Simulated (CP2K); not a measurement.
# BSiH3ClO (SMILES [SiH3]O[B]Cl) at UPBE/DZVP-MOLOPT-SR-GTH (core potential)

Aim: the vertical ionisation energy of BSiH3ClO at UPBE/DZVP-MOLOPT-SR-GTH (core potential), from 2 runs. 

The calculation is run with CP2K 2026.2.

## (1) The molecule

BSiH3ClO has 7 atoms, charge 0, and is taken as a doublet. As SMILES, `[SiH3]O[B]Cl`. Geometry: relaxed at PBE0-D4/def2-TZVP. This is one conformer, not always the lowest.

Bond lengths: Si1–O2 1.667 Å, O2–B3 1.324 Å, B3–Cl4 1.747 Å, Si1–H5 1.480 Å, Si1–H6 1.482 Å, Si1–H7 1.480 Å. Angles: Si1–O2–B3 133.9°, O2–B3–Cl4 123.5°, O2–Si1–H5 107.1°, O2–Si1–H6 109.9°, O2–Si1–H7 107.2°, H5–Si1–H6 110.9°, H5–Si1–H7 110.6°, H6–Si1–H7 110.9°.

## (2) A single-point energy at UPBE/DZVP-MOLOPT-SR-GTH (core potential)

Contents of molecule.inp:

```
&global
 project molecule
 run_type ENERGY
 print_level MEDIUM
&end global
&force_eval
 method QUICKSTEP
 &dft
  basis_set_file_name BASIS_MOLOPT
  potential_file_name GTH_POTENTIALS
  multiplicity 2
  uks T
  # Quickstep
  &qs
   method GPW
   eps_default 1.0E-10
  &end qs
  &mgrid
   cutoff 400
   rel_cutoff 50
   ngrids 4
  &end mgrid
  # isolated system
  &poisson
   periodic NONE
   poisson_solver MULTIPOLE
  &end poisson
  # SCF settings
  &scf
   scf_guess ATOMIC
   eps_scf 1.0E-05
   max_scf 40
   &ot
    minimizer DIIS
    preconditioner FULL_ALL
   &end ot
   &outer_scf
    eps_scf 1.0E-05
    max_scf 2
   &end outer_scf
  &end scf
  &xc
   &xc_functional PBE
   &end xc_functional
  &end xc
  &print
   &moments
    periodic F
    reference COM
    max_moment 1
   &end moments
   &mo_cubes
    nlumo 2
    nhomo -1
    write_cube F
   &end mo_cubes
   &hirshfeld OFF
   &end hirshfeld
  &end print
 &end dft
 &subsys
  &cell
   abc 10.2 11.4 9.9
   periodic NONE
  &end cell
  &coord
   Si    -0.573000     0.775400     0.374800
   O      0.044900    -0.648400    -0.233600
   B      1.256200    -1.042100    -0.596600
   Cl     1.605000    -2.636800    -1.219100
   H     -1.201300     0.456800     1.676100
   H      0.515600     1.766600     0.541200
   H     -1.586300     1.260400    -0.588400
  &end coord
  &topology
   &center_coordinates
   &end center_coordinates
  &end topology
  &kind Si
   basis_set DZVP-MOLOPT-SR-GTH-q4
   potential GTH-PBE-q4
  &end kind
  &kind O
   basis_set DZVP-MOLOPT-SR-GTH-q6
   potential GTH-PBE-q6
  &end kind
  &kind B
   basis_set DZVP-MOLOPT-SR-GTH-q3
   potential GTH-PBE-q3
  &end kind
  &kind Cl
   basis_set DZVP-MOLOPT-SR-GTH-q7
   potential GTH-PBE-q7
  &end kind
  &kind H
   basis_set DZVP-MOLOPT-SR-GTH-q1
   potential GTH-PBE-q1
  &end kind
 &end subsys
&end force_eval
```

The run is started by

```bash
OMP_NUM_THREADS=1 cp2k.psmp molecule.inp > molecule.out
```

What it wrote:

```text
CP2K| version string:                                       CP2K version 2026.2
[...]
 GLOBAL| Method name                                                        CP2K
[...]
 GLOBAL| Run type                                                         ENERGY
[...]
 DFT| Spin unrestricted (spin-polarized) Kohn-Sham calculation               UKS
 DFT| Multiplicity                                                             2
[...]
 DFT| Charge                                                                   0
[...]
 FUNCTIONAL| PBE:
 QS| Method:                                                                 GPW
[...]
 QS| Density cutoff [a.u.]:                                                200.0
[...]
 QS| Relative density cutoff [a.u.]:                                        25.0
[...]
                             - Atoms:                                          7
[...]
                             - Spherical basis functions:                     67
[...]
 Number of electrons:                                                         12
[...]
     1 OT DIIS     0.15E+00    2.4     0.11300878       -37.3662640688 -3.74E+01
[...]
    22 OT DIIS     0.15E+00    2.7     0.00000878       -39.5436249584 -5.76E-08
  *** SCF run converged in    22 steps ***
[...]
  Overlap energy of the core charge distribution:               0.00000193444686
  Self energy of the core charge distribution:                -95.78882816480903
  Core Hamiltonian energy:                                     25.42953080662756
  Hartree energy:                                              40.56639668485215
  Exchange-correlation energy:                                 -9.75072621948583
  Total energy:                                               -39.54362495836830
[...]
                     Mulliken Population Analysis
 #  Atom  Element  Kind  Atomic population (alpha,beta) Net charge  Spin moment
       1     Si       1         1.945199     1.947192     0.107609    -0.001992
       2     O        2         3.115365     3.105894    -0.221259     0.009472
       3     B        3         1.955707     1.031670     0.012623     0.924037
       4     Cl       4         3.570001     3.501703    -0.071704     0.068298
       5     H        5         0.470305     0.470954     0.058742    -0.000649
       6     H        5         0.473121     0.471605     0.055275     0.001516
       7     H        5         0.470302     0.470984     0.058714    -0.000681
 # Total charge and spin       12.000000    11.000000    -0.000000     1.000000
[...]
  Dipole moment [Debye]
    X= -0.1076164E+01 Y=  0.1497987E+01 Z=  0.7219499E+00  Total=      1.9807336
[...]
 HOMO - LUMO gap [eV] :    5.792139
 ENERGY| Total FORCE_EVAL ( QS ) energy [hartree]            -39.543624958368298
[...]
```

Wall time 61 s (1 thread of Arm Neoverse V1, shared host); peak memory 1.1 GiB.

## (3) The singlet cation

Contents of mol.inp:

```
&FORCE_EVAL
 METHOD QS
 &DFT
  BASIS_SET_FILE_NAME BASIS_MOLOPT
  POTENTIAL_FILE_NAME GTH_POTENTIALS
  CHARGE 1
  # Quickstep
  &QS
   METHOD GPW
   EPS_DEFAULT 1.0E-10
  &END QS
  &MGRID
   CUTOFF 400
   REL_CUTOFF 50
   NGRIDS 4
  &END MGRID
  # cluster boundary conditions
  &POISSON
   PERIODIC NONE
   POISSON_SOLVER MULTIPOLE
  &END POISSON
  &SCF
   SCF_GUESS ATOMIC
   EPS_SCF 1.0E-06
   MAX_SCF 40
   &OT
    MINIMIZER DIIS
    PRECONDITIONER FULL_ALL
   &END OT
   &OUTER_SCF
    EPS_SCF 1.0E-06
    MAX_SCF 10
   &END OUTER_SCF
  &END SCF
  # exchange and correlation
  &XC
   &XC_FUNCTIONAL PBE
   &END XC_FUNCTIONAL
  &END XC
  &PRINT
   &MOMENTS
    PERIODIC F
    REFERENCE COM
    MAX_MOMENT 1
   &END MOMENTS
   &MO_CUBES
    NLUMO 5
    NHOMO -1
    WRITE_CUBE F
   &END MO_CUBES
   &HIRSHFELD OFF
   &END HIRSHFELD
  &END PRINT
 &END DFT
 &SUBSYS
  &CELL
   ABC 10.2 11.4 9.9
   PERIODIC NONE
  &END CELL
  &COORD
   UNIT bohr
   Si    -1.0828131     1.4652936     0.7082694
   O      0.0848487    -1.2252984    -0.4414400
   B      2.3738740    -1.9692836    -1.1274106
   Cl     3.0330104    -4.9828298    -2.3037651
   H     -2.2701280     0.8632269     3.1673700
   H      0.9743428     3.3383902     1.0227198
   H     -2.9976726     2.3818108    -1.1119149
  &END COORD
  &TOPOLOGY
   &CENTER_COORDINATES
   &END CENTER_COORDINATES
  &END TOPOLOGY
  &KIND Si
   BASIS_SET DZVP-MOLOPT-SR-GTH-q4
   POTENTIAL GTH-PBE-q4
  &END KIND
  &KIND O
   BASIS_SET DZVP-MOLOPT-SR-GTH-q6
   POTENTIAL GTH-PBE-q6
  &END KIND
  &KIND B
   BASIS_SET DZVP-MOLOPT-SR-GTH-q3
   POTENTIAL GTH-PBE-q3
  &END KIND
  &KIND Cl
   BASIS_SET DZVP-MOLOPT-SR-GTH-q7
   POTENTIAL GTH-PBE-q7
  &END KIND
  &KIND H
   BASIS_SET DZVP-MOLOPT-SR-GTH-q1
   POTENTIAL GTH-PBE-q1
  &END KIND
 &END SUBSYS
&END FORCE_EVAL

&GLOBAL
 PROJECT_NAME mol
 RUN_TYPE ENERGY
 PRINT_LEVEL MEDIUM
&END GLOBAL
```

The run is started by

```bash
OMP_NUM_THREADS=1 cp2k.psmp -i mol.inp -o mol.out
```

What it wrote:

```text
CP2K| version string:                                       CP2K version 2026.2
[...]
 GLOBAL| Method name                                                        CP2K
[...]
 GLOBAL| Run type                                                         ENERGY
[...]
 DFT| Spin restricted Kohn-Sham (RKS) calculation                            RKS
 DFT| Multiplicity                                                             1
[...]
 DFT| Charge                                                                   1
[...]
 FUNCTIONAL| PBE:
 QS| Method:                                                                 GPW
[...]
 QS| Density cutoff [a.u.]:                                                200.0
[...]
 QS| Relative density cutoff [a.u.]:                                        25.0
[...]
                             - Atoms:                                          7
[...]
                             - Spherical basis functions:                     67
[...]
 Number of electrons:                                                         22
[...]
     1 OT DIIS     0.15E+00    1.5     0.26030157       -36.5713333725 -3.66E+01
[...]
     4 OT DIIS     0.15E+00    1.5     0.00000033       -39.2430645126 -3.39E-10
  *** SCF run converged in     4 steps ***
[...]
  Overlap energy of the core charge distribution:               0.00000193444607
  Self energy of the core charge distribution:                -95.78882816480903
  Core Hamiltonian energy:                                     24.91530195759015
  Hartree energy:                                              41.02514161054911
  Exchange-correlation energy:                                 -9.39468185033452
  Total energy:                                               -39.24306451255822
[...]
                     Mulliken Population Analysis
 #  Atom  Element  Kind  Atomic population                           Net charge
       1     Si       1          3.788189                              0.211811
       2     O        2          6.138451                             -0.138451
       3     B        3          2.539278                              0.460722
       4     Cl       4          6.759960                              0.240040
       5     H        5          0.921223                              0.078777
       6     H        5          0.931306                              0.068694
       7     H        5          0.921594                              0.078406
 # Total charge                             22.000000                  1.000000
[...]
  Dipole moment [Debye]
    X=  0.1399648E+01 Y=  0.1191881E+01 Z=  0.1639224E+00  Total=      1.8456606
[...]
 HOMO - LUMO gap [eV] :    1.724212
 ENERGY| Total FORCE_EVAL ( QS ) energy [hartree]            -39.243064512558220
[...]
```

Wall time 70 s (1 thread of Arm Neoverse V1, shared host); peak memory 0.87 GiB.

## (4) Outcome

At UPBE/DZVP-MOLOPT-SR-GTH (core potential):

```
                                            quantity         value
                      doublet BSiH3ClO: total energy  -39.54362 Eh
                     doublet BSiH3ClO: dipole moment        1.98 D
doublet BSiH3ClO: HOMO energy (highest over α and β)      -4.59 eV
 doublet BSiH3ClO: LUMO energy (lowest over α and β)      -2.00 eV
                              doublet BSiH3ClO: ⟨S²⟩         0.753
                        singlet cation: total energy  -39.24306 Eh
                         singlet cation: HOMO energy     -13.12 eV
                         singlet cation: LUMO energy     -11.40 eV
                       singlet cation: HOMO–LUMO gap       1.72 eV
  vertical ionisation energy (to the singlet cation)      8.179 eV
```

**Reading.** The vertical ionisation energy comes to 8.18 eV (789 kJ/mol). Only the singlet of the ionised species was computed; a triplet could lie lower.
